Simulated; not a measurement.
# NaF: a single-point run

Wanted: a converged single-point run for NaF, and a check of what comes out. The structure is shown as the input types it. The cell is built on a prototype (zincblende) and needn't be the phase found in nature.

Computed with an electronic-structure code (density functional or hybrid calculation with the settings of its input, plane waves (as first typed), unless a step's input says otherwise).

**1. The structure to begin with**

It takes space group F-43m (No. 216, cubic). Conventional cell: a = 5.063 Å, b = 5.063 Å, c = 5.063 Å, α = 90.00°, β = 90.00°, γ = 90.00°. Around Na (site symmetry -43m) lie 4 F at 2.19 Å. F (site symmetry -43m) is surrounded by 4 Na at 2.19 Å.

The cell carries a charge of -2 e.

Structure file:

```
Na F
1.0
     0.00000    2.53126    2.53126
     2.53126    0.00000    2.53126
     2.53126    2.53126    0.00000
Na F
1 1
Direct
  0.00000 0.00000 0.00000
  0.25000 0.25000 0.25000
```

**2. The run**

input.yaml

```yaml
crystal:
  lattice:
    - [0.0, 2.5312613679, 2.5312613679]
    - [2.5312613679, 0.0, 2.5312613679]
    - [2.5312613679, 2.5312613679, 0.0]
  atoms:
    - { symbol: Na, position: [0.0, 0.0, 0.0] }
    - { symbol: F, position: [0.25, 0.25, 0.25] }
kpoints:
  mp_grid: { grid: [6, 6, 6] }
hamiltonian:
  xc: pbe
scf:
  occupations: { method: fixed }
  n_extra_bands: 4
  max_iter: 67
output:
  forces: true
  stress: true
  eigenvalues: true
total_charge: -2
```

Started as:

```sh
> dft run input.yaml --threads 4 --pin off --max-ram 3686MiB --backend cpu --events-out ev --progress --plain --runs-dir out
```

Q: Will this input give a usable result? If not, why, and what should change?

This run ends as converged. Convergence says nothing about whether the input makes sense.

Look at the input: total_charge is -2. With this charge the calculation describes a differently charged system.

Run again and compare: delete total_charge (the default then holds).

The run behind this (2 atoms in its input) took 0.4 s of wall time on 4 threads (processor not recorded). The program was a development build.
